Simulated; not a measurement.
**Gold, hcp: r²SCAN0 at the r²SCAN geometry**

Aim: see what exact exchange does to the levels, and what it costs. Spin polarisation is left out. The geometry was relaxed under r²SCAN beforehand and is kept. Exact exchange is dear, so the k-mesh is coarse, and r²SCAN is run on the same mesh for comparison.

Method: DFT, plane waves (500 eV) with PBE-made PAW files, scalar-relativistic; functionals as named at each step.

**1. The starting structure**

The structure is hexagonal, space group P6_3/mmc (No. 194). The conventional cell has a = 2.891 Å, b = 2.891 Å, c = 4.851 Å, α = 90.00°, β = 90.00°, γ = 120.00°. Au (site symmetry -6m2) has 12 Au at 2.89 to 2.94 Å as nearest neighbours.

Structure file:

```
CELL_PARAMETERS angstrom
2.89109 0.00000 0.00000
-1.44555 2.50376 0.00000
0.00000 0.00000 4.85080
ATOMIC_POSITIONS crystal
Au 0.33333 0.66667 0.25000
Au 0.66667 0.33333 0.75000
```

**2. r²SCAN on the coarse mesh**

The run with r²SCAN.

Contents of input.yaml:

```yaml
crystal:
  lattice:
    - [2.8910946026, 0.0, 0.0]
    - [-1.4455473013, 2.5037613706, 0.0]
    - [0.0, 0.0, 4.8507964696]
  atoms:
    - { symbol: Au, position: [0.3333333333, 0.6666666667, 0.25] }
    - { symbol: Au, position: [0.6666666667, 0.3333333333, 0.75] }
hamiltonian:
  xc: r2scan
  pseudopotentials:
    kind: paw
    paw:
      Au: "pseudopotentials/Au.paw"
basis:
  ecutwfc: 500
  fft_grid_basis: typed
kpoints:
  mp_grid: { grid: [6, 6, 4], shift: [0, 0, 0] }
magnetization:
  spin_polarized: false
scf:
  occupations: { method: fermi_dirac, width: 0.1 }
```

The run is started by

```
dft run input.yaml --threads 4 --pin off --max-ram 8192MiB --backend cpu --events-out ev --progress --plain --runs-dir out
```

What it wrote:

```text
Warning: RAYON_NUM_THREADS=4 ignored (pool sized by the plan → 4); use --threads N
Engine: dft, aarch64-unknown-linux-gnu
Pseudopotentials: kind: paw
Pseudopotential: Au, paw, valence charge 19, recommended cutoff 500 eV (meta_gga), <dir>
Functional definition: r2SCAN
  parameter k0 = 0.174
  parameter k1 = 0.065
  parameter a1 = 4.9479
  exchange = r2scan_x(k0 = k0, k1 = k1, a1 = a1)
  correlation = r2scan_c
Crystal: 2 atoms, lattice volume = 35.113 Å³
Basis set: ecut = 500 eV, 881 PW (Γ), exchange–correlation on 96×96×144 points (64 copies of the dense FFT grid, shifted against one another)
Bands: 23, of which v1, the nominal top of the filled ones, is band 19 counted from 1 (18 counted from 0)
Symmetry: 24 space group operations
Space group: P63/mmc (ITA 194), of the structure as read, at distance tolerance 3.3e-5 Å
k-points: 21 of 144
Non-local potential: Au, projectors of the file, l = 0: 3, l = 1: 2, l = 2: 2, l = 3: 1
PAW form: soft (Blöchl's): semilocal exchange-correlation on the pseudo side does not see the compensation charge
PAW frozen core: Au, regenerated for the run's functional (the file was generated under x = pbe(κ = 0.804, μ = 0.2195149727645171), c = pbe(β = 0.06672455060314922))
PAW one-centre angular grid: Au, 590 points (default); XC on 160 Gauss nodes
Initial density: superposition of atomic densities (neutral atoms: chi_scale 0, normalization atom), corrected by the library's trained network
Initial wavefunctions: pseudopotential atomic-orbital guess
Functional: x = r2scan, c = r2scan; τ floored in thin density (d = 2e-4 eV/Å³)
SCF iter   1: F=—  HF=-26326.944036 eV  |F-HF|=—  |Δ(HF+E_count)|=         —  Δρ=1.58e-2  dr2=8.93e-2  dr2_τ=6.03e-3  ethr=1.77e-3  ⟨swp⟩=4.9  Hψ=1852  notcnv=0
preconditioner: auto → none  [insulator: Δε(μ)=0.232 eV  Ē_g=11.459 eV  σ=0.100 eV  W_gap=0.51  n_scr=10 (ndim 8)  ℏωp=29.4 eV  f_vac=0.000  D(μ)=0.76/eV (n_scr^D=2)  ε∞_Penn≈7.6]
SCF iter   2: F=—  HF=-26326.926717 eV  |F-HF|=—  |Δ(HF+E_count)|=   1.73e-2  Δρ=5.92e-3  dr2=6.71e-3  dr2_τ=5.08e-3  ethr=2.35e-4  ⟨swp⟩=2.0  Hψ=948  notcnv=0  defer=2
SCF iter   3: F=—  HF=-26326.925799 eV  |F-HF|=—  |Δ(HF+E_count)|=   9.18e-4  Δρ=2.33e-3  dr2=6.91e-4  dr2_τ=8.93e-5  ethr=1.76e-5  ⟨swp⟩=2.0  Hψ=714  notcnv=0  defer=2
SCF iter   4: F=—  HF=-26326.925938 eV  |F-HF|=—  |Δ(HF+E_count)|=   1.39e-4  Δρ=1.76e-4  dr2=4.52e-6  dr2_τ=1.13e-6  ethr=1.82e-6  ⟨swp⟩=2.4  Hψ=779  notcnv=0  defer=2
SCF iter   5: F=—  HF=-26326.925937 eV  |F-HF|=—  |Δ(HF+E_count)|=   6.90e-7  Δρ=4.76e-5  dr2=2.56e-7  dr2_τ=3.04e-8  ethr=1.19e-8  ⟨swp⟩=2.0  Hψ=814  notcnv=0  defer=2
SCF iter   6: F=-26326.925938 eV  HF=-26326.925938 eV  |F-HF|=1.55e-9  |Δ(HF+E_count)|=   3.71e-7  Δρ=3.39e-6  dr2=1.37e-9  dr2_τ=5.00e-10  ethr=2.63e-10  ⟨swp⟩=3.0  Hψ=1116  notcnv=0
SCF 1 converged in 6 iterations: F = -26326.925938 eV  dr2 = 1.37e-9
SCF converged after 6 iterations
Free energy (F): -26326.925938 eV
Harris-Foulkes:  -26326.925938 eV  (|F-HF|=1.55e-9)
Internal energy: -26326.897472 eV  (E = F + TS)
E sigma→0 (E₀):  -26326.911705 eV
Entropy (-TS):   -0.028466 eV (-14.233 meV/atom)
Fermi energy:    19.810786 eV
--- Per-component energies (eV) ---
  E_band       = -477.620325
  E_kinetic    = 1210.914078
  E_local      = -3511.426171  (includes V_loc(G=0)·N_el)
  E_nonlocal   = 152.083192
  E_hartree    = 1496.544857
  E_xc         = -435.941059
  E_vxc        = -613.097423  (∫ρ·V_xc dr)
  E_paw        = -19462.712593  (= ΣΔE_a)
  E_vpaw       = -751.013423  (= ΣTr[D̂ρ^β])
  E_aug_tail   = 0.001412  (compensation charges beyond the density's cutoff)
  E_vtau       = 41.827071  (kinetic-family band-sum trace: ∫τ·v_τ [+ j·A + Jᵃ·Aᵃ] dr)
  E_ewald      = -5776.008541
  E_core_change = -0.352647  (= ΣΔE_core)
  E_smearing   = -0.028466  (= −TS)
  E_closure    = 0.000000  (closes the sum)
  Σ components = -26326.925938   (vs F -26326.925938, Δ=0.00e0)
```

Wall time 0.88 s (4 threads of Arm Neoverse V1, shared host); peak memory 0.35 GiB.

**3. r²SCAN0, coarse mesh**

The run with r²SCAN0.

input.yaml: that of step 2 with these lines changed.

```diff
@@ -9,3 +9,3 @@
 hamiltonian:
-  xc: r2scan
+  xc: r2scan0
   pseudopotentials:
@@ -23 +23,6 @@
   occupations: { method: fermi_dirac, width: 0.1 }
+output:
+  write_density: true
+  write_potential: true
+  elf: true
+  volumetric_format: npy
```

The run is started by

```
dft run input.yaml --threads 4 --pin off --max-ram 8192MiB --backend cpu --events-out ev --progress --plain --runs-dir out
```

What it wrote:

```text
Warning: RAYON_NUM_THREADS=4 ignored (pool sized by the plan → 4); use --threads N
Engine: dft, aarch64-unknown-linux-gnu
Pseudopotentials: kind: paw
Pseudopotential: Au, paw, valence charge 19, recommended cutoff 500 eV (meta_gga), <dir>
Functional definition: r2SCAN0
  parameter a = 0.25
  parameter k0 = 0.174
  parameter k1 = 0.065
  parameter a1 = 4.9479
  exchange = (1 - a)*r2scan_x(k0 = k0, k1 = k1, a1 = a1) + a*exact_x
  correlation = r2scan_c
Crystal: 2 atoms, lattice volume = 35.113 Å³
Basis set: ecut = 500 eV, 881 PW (Γ), exchange–correlation on 96×96×144 points (64 copies of the dense FFT grid, shifted against one another)
Bands: 23, of which v1, the nominal top of the filled ones, is band 19 counted from 1 (18 counted from 0)
Symmetry: 24 space group operations
Space group: P63/mmc (ITA 194), of the structure as read, at distance tolerance 3.3e-5 Å
k-points: 21 of 144
Non-local potential: Au, projectors of the file, l = 0: 3, l = 1: 2, l = 2: 2, l = 3: 1
PAW form: soft (Blöchl's): semilocal exchange-correlation on the pseudo side does not see the compensation charge
PAW frozen core: Au, regenerated for the run's functional, and the local potential with it (the file was generated under x = pbe(κ = 0.804, μ = 0.2195149727645171), c = pbe(β = 0.06672455060314922))
PAW one-centre angular grid: Au, 590 points (default); XC on 160 Gauss nodes
Initial density: superposition of atomic densities (neutral atoms: chi_scale 0, normalization atom), corrected by the library's trained network
Initial wavefunctions: pseudopotential atomic-orbital guess
Functional: x = r2scan, c = r2scan; τ floored in thin density (d = 2e-4 eV/Å³), warm-up for x = 0.75 r2scan + 0.25 exact, c = r2scan; τ floored in thin density (d = 2e-4 eV/Å³)
SCF iter   1: F=—  HF=-26326.935693 eV  |F-HF|=—  |Δ(HF+E_count)|=         —  Δρ=1.28e-2  dr2=5.41e-2  dr2_τ=3.62e-3  ethr=1.77e-3  ⟨swp⟩=8.2  Hψ=1950  notcnv=0
preconditioner: auto → Kerker (q_TF=auto, 2.764 Å⁻¹)  [metal: Δε(μ)=0.208 eV  Ē_g=11.438 eV  σ=0.100 eV  W_gap=0.46  n_scr=10 (ndim 8)  ℏωp=29.4 eV  f_vac=0.000  D(μ)=0.80/eV (n_scr^D=2)]
SCF iter   2: F=—  HF=-26326.928267 eV  |F-HF|=—  |Δ(HF+E_count)|=   7.43e-3  Δρ=5.99e-3  dr2=9.68e-3  dr2_τ=1.71e-3  ethr=1.42e-4  ⟨swp⟩=3.0  Hψ=985  notcnv=0
SCF iter   3: F=—  HF=-26326.929240 eV  |F-HF|=—  |Δ(HF+E_count)|=   9.73e-4  Δρ=1.94e-3  dr2=1.05e-3  dr2_τ=6.75e-5  ethr=2.55e-5  ⟨swp⟩=3.0  Hψ=990  notcnv=0
iter 4 solved again at ethr=9.83e-8 eV; its pass at ethr=2.77e-6 eV (dr2=3.74e-5 eV) is discarded
SCF iter   4: F=—  HF=-26326.929506 eV  |F-HF|=—  |Δ(HF+E_count)|=   2.66e-4  Δρ=4.54e-4  dr2=3.80e-5  dr2_τ=4.30e-6  ethr=9.83e-8  ⟨swp⟩=2.0  Hψ=2009  notcnv=0
SCF iter   5: F=—  HF=-26326.929549 eV  |F-HF|=—  |Δ(HF+E_count)|=   4.30e-5  Δρ=1.03e-4  dr2=4.03e-6  dr2_τ=2.71e-7  ethr=9.83e-8  ⟨swp⟩=3.0  Hψ=1033  notcnv=0
SCF iter   6: F=—  HF=-26326.929552 eV  |F-HF|=—  |Δ(HF+E_count)|=   2.34e-6  Δρ=1.87e-5  dr2=7.84e-8  dr2_τ=1.00e-8  ethr=1.06e-8  ⟨swp⟩=3.0  Hψ=1133  notcnv=0
SCF iter   7: F=—  HF=-26326.929552 eV  |F-HF|=—  |Δ(HF+E_count)|=   1.80e-7  Δρ=9.47e-6  dr2=3.04e-8  dr2_τ=3.05e-9  ethr=2.06e-10  ⟨swp⟩=3.1  Hψ=1176  notcnv=0
SCF iter   8: F=—  HF=-26326.929552 eV  |F-HF|=—  |Δ(HF+E_count)|=   1.57e-8  Δρ=2.07e-6  dr2=1.48e-9  dr2_τ=2.06e-11  ethr=8.00e-11  ⟨swp⟩=3.0  Hψ=1129  notcnv=0
SCF iter   9: F=-26326.929552 eV  HF=-26326.929552 eV  |F-HF|=4.00e-11  |Δ(HF+E_count)|=  7.31e-10  Δρ=4.08e-7  dr2=4.66e-11  dr2_τ=2.20e-12  ethr=3.90e-12  ⟨swp⟩=3.0  Hψ=1130  notcnv=0
SCF 1 converged in 9 iterations: F = -26326.929552 eV  dr2 = 4.66e-11
Initial density: handed on by an earlier stage of this run
Initial wavefunctions: those handed on with the density
Functional: x = 0.75 r2scan + 0.25 exact, c = r2scan; τ floored in thin density (d = 2e-4 eV/Å³)
Frozen-core exchange: fock
iter 1 solved again at ethr=7.65e-5 eV; its pass at ethr=1.00e-1 eV (dr2=2.91e-2 eV) is discarded
SCF iter   1: F=—  HF=-26320.900410 eV  |F-HF|=—  |Δ(HF+E_count)|=         —  Δρ=9.38e-3  dr2=3.41e-2  dr2_τ=1.41e-3  ethr=7.65e-5  ⟨swp⟩=3.5  Hψ=2012  notcnv=0
preconditioner: auto → none  [insulator: Δε(μ)=0.476 eV  Ē_g=13.706 eV  σ=0.100 eV  W_gap=0.83  n_scr=10 (ndim 8)  ℏωp=29.4 eV  f_vac=0.000  D(μ)=0.36/eV (n_scr^D=2)]
SCF iter   2: F=—  HF=-26320.890979 eV  |F-HF|=—  |Δ(HF+E_count)|=   9.43e-3  Δρ=3.35e-3  dr2=4.21e-3  dr2_τ=1.56e-3  ethr=7.65e-5  ⟨swp⟩=3.0  Hψ=1177  notcnv=0
SCF iter   3: F=—  HF=-26320.891097 eV  |F-HF|=—  |Δ(HF+E_count)|=   1.18e-4  Δρ=1.53e-3  dr2=3.44e-3  dr2_τ=6.11e-5  ethr=3.37e-6  ⟨swp⟩=3.0  Hψ=986  notcnv=0
SCF iter   4: F=—  HF=-26320.891107 eV  |F-HF|=—  |Δ(HF+E_count)|=   9.60e-6  Δρ=2.32e-4  dr2=5.59e-6  dr2_τ=1.65e-6  ethr=6.70e-7  ⟨swp⟩=3.0  Hψ=944  notcnv=0
SCF iter   5: F=-26320.891109 eV  HF=-26320.891109 eV  |F-HF|=1.94e-8  |Δ(HF+E_count)|=   1.63e-6  Δρ=2.14e-5  dr2=4.36e-8  dr2_τ=4.56e-8  ethr=1.47e-8  ⟨swp⟩=3.0  Hψ=1221  notcnv=0
SCF 2 converged in 5 iterations: F = -26320.891109 eV  dr2 = 4.36e-8
hybrid outer 1: dexx = +1.276e-2 eV, tail = 8.16e-3 eV
Frozen-core exchange: fock
SCF iter   1: F=—  HF=-26320.906730 eV  |F-HF|=—  |Δ(HF+E_count)|=         —  Δρ=1.74e-3  dr2=1.22e-3  dr2_τ=4.79e-5  ethr=1.07e-4  ⟨swp⟩=2.8  Hψ=985  notcnv=0
preconditioner: auto → none  [insulator: Δε(μ)=0.671 eV  Ē_g=13.671 eV  σ=0.100 eV  W_gap=0.90  n_scr=10 (ndim 8)  ℏωp=29.4 eV  f_vac=0.000  D(μ)=0.28/eV (n_scr^D=0)]
iter 2 solved again at ethr=7.40e-9 eV; its pass at ethr=2.87e-6 eV (dr2=2.81e-6 eV) is discarded
SCF iter   2: F=—  HF=-26320.906390 eV  |F-HF|=—  |Δ(HF+E_count)|=   3.41e-4  Δρ=1.45e-4  dr2=8.74e-5  dr2_τ=6.93e-7  ethr=7.40e-9  ⟨swp⟩=2.6  Hψ=2091  notcnv=0
SCF iter   3: F=-26320.906909 eV  HF=-26320.906931 eV  |F-HF|=2.18e-5  |Δ(HF+E_count)|=   5.41e-4  Δρ=2.88e-4  dr2=3.44e-5  dr2_τ=1.20e-6  ethr=7.40e-9  ⟨swp⟩=4.0  Hψ=1440  notcnv=0
SCF 3 stopped early in 3 iterations: F = -26320.906909 eV  dr2 = 3.44e-5
hybrid outer 2: dexx = +6.149e-4 eV, tail = 1.88e-4 eV, Δε = 2.52e-1 eV (about 3.06e-2 eV left of the loop's levels)
Frozen-core exchange: fock
SCF iter   1: F=—  HF=-26320.906743 eV  |F-HF|=—  |Δ(HF+E_count)|=         —  Δρ=5.66e-5  dr2=7.65e-6  dr2_τ=5.49e-8  ethr=9.90e-7  ⟨swp⟩=2.8  Hψ=988  notcnv=0
preconditioner: auto → none  [insulator: Δε(μ)=0.726 eV  Ē_g=13.662 eV  σ=0.100 eV  W_gap=0.91  n_scr=10 (ndim 8)  ℏωp=29.4 eV  f_vac=0.000  D(μ)=0.27/eV (n_scr^D=0)]
iter 2 solved again at ethr=6.96e-11 eV; its pass at ethr=2.40e-9 eV (dr2=2.64e-8 eV) is discarded
SCF iter   2: F=—  HF=-26320.906743 eV  |F-HF|=—  |Δ(HF+E_count)|=   4.75e-8  Δρ=1.36e-5  dr2=6.70e-6  dr2_τ=8.98e-9  ethr=6.96e-11  ⟨swp⟩=2.3  Hψ=2090  notcnv=0  defer=2
SCF iter   3: F=—  HF=-26320.906925 eV  |F-HF|=—  |Δ(HF+E_count)|=   1.82e-4  Δρ=2.01e-5  dr2=1.57e-7  dr2_τ=2.99e-8  ethr=6.94e-11  ⟨swp⟩=4.0  Hψ=1581  notcnv=0
SCF iter   4: F=-26320.906925 eV  HF=-26320.906925 eV  |F-HF|=7.28e-10  |Δ(HF+E_count)|=   3.20e-8  Δρ=6.12e-6  dr2=3.75e-8  dr2_τ=5.75e-9  ethr=6.94e-11  ⟨swp⟩=3.1  Hψ=1250  notcnv=0
SCF 4 converged in 4 iterations: F = -26320.906925 eV  dr2 = 3.75e-8
hybrid outer 3: dexx = +8.369e-7 eV, tail = 9.07e-8 eV, Δε = 8.38e-3 eV (about 6.66e-4 eV left of the loop's levels)
hybrid SCF converged: 3 outer / 12 inner (+9 warm-up), last move |dexx| = 8.37e-7 eV, tail = 9.07e-8 eV
Stability not checked: this state was not tested for a lower state beside it, because the functional holds exact exchange (a hybrid, or Hartree-Fock), whose exchange loop this test does not read (fock_operator; see scf.lower_state_search)
Free energy (F): -26320.906925 eV
Frozen-core exchange: fock
Harris-Foulkes:  -26320.906925 eV  (|F-HF|=7.28e-10)
Internal energy: -26320.896570 eV  (E = F + TS)
E sigma→0 (E₀):  -26320.901748 eV
Entropy (-TS):   -0.010355 eV (-5.178 meV/atom)
Fermi energy:    19.389916 eV
--- Per-component energies (eV) ---
  E_band       = -569.274120
  E_kinetic    = 1213.157623
  E_local      = -3517.688406  (includes V_loc(G=0)·N_el)
  E_nonlocal   = 154.824307
  E_hartree    = 1501.429142
  E_xc         = -337.863544
  E_vxc        = -468.449343  (∫ρ·V_xc dr)
  E_exx        = -158.129240  (= α·E_x^exact, valence–valence)
  E_paw        = -19396.556500  (= ΣΔE_a)
  E_vpaw       = -667.268260  (= ΣTr[D̂ρ^β])
  E_aug_tail   = 0.001413  (compensation charges beyond the density's cutoff)
  E_vtau       = 29.547243  (kinetic-family band-sum trace: ∫τ·v_τ [+ j·A + Jᵃ·Aᵃ] dr)
  E_ewald      = -5776.008541
  E_core_change = -4.062826  (= ΣΔE_core)
  E_smearing   = -0.010355  (= −TS)
  E_closure    = -0.000000  (closes the sum)
  Σ components = -26320.906925   (vs F -26320.906925, Δ=-3.64e-12)
--- Band table (eV; the first three rows and the last of 21) ---
  k-point 0: bands = ["-92.3586", "-92.3482", "-42.2699", "-42.0468", "-42.0468", "-42.0423", "-42.0121", "-42.0121", "8.4383", "10.6701", "13.0811", "13.3854", "13.3854", "13.6991", "13.6991", "14.3817", "14.3817", "15.9006", "15.9006", "18.3261", "23.0062"]
  k-point 1: bands = ["-92.3569", "-92.3496", "-42.2360", "-42.0749", "-42.0413", "-42.0413", "-42.0168", "-42.0168", "9.0090", "10.6957", "12.9957", "13.2965", "13.2965", "13.5578", "13.5578", "14.7454", "14.7454", "15.5976", "15.7749", "15.7749", "26.5176"]
  k-point 2: bands = ["-92.3532", "-92.3532", "-42.1555", "-42.1555", "-42.0286", "-42.0286", "-42.0286", "-42.0286", "10.2491", "10.2491", "13.3022", "13.3022", "13.3346", "13.3346", "13.3346", "13.3346", "15.3631", "15.3631", "15.3631", "15.3631", "31.6890"]
  k-point 20: bands = ["-92.3430", "-92.3430", "-42.2200", "-42.2200", "-42.1773", "-42.1773", "-42.0909", "-42.0909", "12.0110", "12.0110", "12.7343", "12.7343", "13.5096", "13.5096", "14.3092", "14.3092", "15.9937", "15.9937", "25.0253", "25.0253", "25.1060"]
  guard bands above this table: 2 of the run's 23 bands, where the rule asks 3: the bands that hold charge and the lowest empty level above them stay in the table. The solve was not asked for them (output.publish_guard_bands: true or output.eigenvalues: true publishes all)
```

Wall time 8.4 s (4 threads of Arm Neoverse V1, shared host); peak memory 1.1 GiB.

Density in a lattice plane of the grid's cell (edges 2.89 and 4.85 Å, at 0.333 of the third edge), which holds Au.

Values in e/Å³, 12 rows by 8 columns:
```
 0.30  0.17  0.20  0.42  1.13  2.15  1.90  0.80
 0.64  0.25  0.32  1.24  5.05  8.77  7.91  3.50
 0.93  0.30  0.40  2.06  7.72 13.64 12.17  5.49
 0.64  0.25  0.32  1.26  5.06  8.80  7.93  3.50
 0.31  0.18  0.20  0.43  1.22  2.31  2.04  0.84
 0.20  0.18  0.19  0.22  0.29  0.36  0.35  0.26
 0.30  0.40  0.38  0.27  0.20  0.17  0.18  0.22
 0.65  1.09  0.96  0.52  0.26  0.18  0.19  0.32
 0.93  1.81  1.56  0.71  0.31  0.20  0.21  0.40
 0.65  1.08  0.95  0.52  0.26  0.18  0.19  0.31
 0.30  0.39  0.37  0.27  0.19  0.17  0.18  0.21
 0.19  0.18  0.18  0.21  0.27  0.35  0.33  0.25
```
Columns run along the first of these edges and rows up along the second, over one cell in 8 and 12 even steps from the bottom left corner. Atoms in the plane (fractional): Au at (0.67, 0.75).

ELF in the same plane.

Values, 12 rows by 8 columns:
```
0.22 0.16 0.18 0.25 0.38 0.46 0.44 0.34
0.31 0.18 0.21 0.39 0.55 0.61 0.60 0.52
0.37 0.19 0.23 0.45 0.59 0.74 0.69 0.56
0.31 0.18 0.21 0.39 0.55 0.61 0.60 0.52
0.22 0.16 0.18 0.26 0.38 0.45 0.44 0.34
0.17 0.17 0.17 0.17 0.20 0.23 0.22 0.19
0.22 0.25 0.24 0.21 0.17 0.17 0.17 0.18
0.31 0.39 0.37 0.28 0.20 0.16 0.17 0.22
0.37 0.45 0.43 0.32 0.21 0.16 0.17 0.23
0.31 0.39 0.37 0.28 0.20 0.16 0.17 0.22
0.22 0.25 0.24 0.20 0.17 0.17 0.17 0.18
0.16 0.17 0.16 0.17 0.20 0.22 0.22 0.19
```
Columns run along the first of these edges and rows up along the second, over one cell in 8 and 12 even steps from the bottom left corner. Atoms in the plane (fractional): Au at (0.67, 0.75).

Both are smooth fields of the valence electrons: close to the nuclei they are not physical.

**4. The functionals compared**

```
functional               gap on the mesh  Fermi energy (eV)  SCF cycles  exchange loops  CPU time
    r²SCAN  none (levels filled in part)             19.811           6               -     2.1 s
   r²SCAN0  none (levels filled in part)             19.390          21               3      24 s
```

**5. Outcome**

| quantity | value |
| --- | --- |
| r²SCAN: gap | none (levels filled in part) |
| r²SCAN0: gap | none (levels filled in part) |
| r²SCAN0: SCF cycles, exchange loops | 21, 3 |
| r²SCAN0: CPU time over that of r²SCAN | 11 |
| r²SCAN0: relative to fcc | +27 meV/atom |

**Reading.** Both r²SCAN and r²SCAN0 leave levels filled in part. The hybrid took 11 times as much CPU time as r²SCAN on the same settings. r²SCAN0 needed 3 outer loops of the exchange operator. To compare with dense-mesh energies, the change of r²SCAN from this mesh and smearing to its dense run (-44.5 meV/atom, from a run not shown) is added. Under r²SCAN0 it lies 27 meV/atom above fcc (computed apart in the same way); on such meshes a few tens of meV are uncertain for metals. The total energies in the logs cannot be compared from one functional to another.
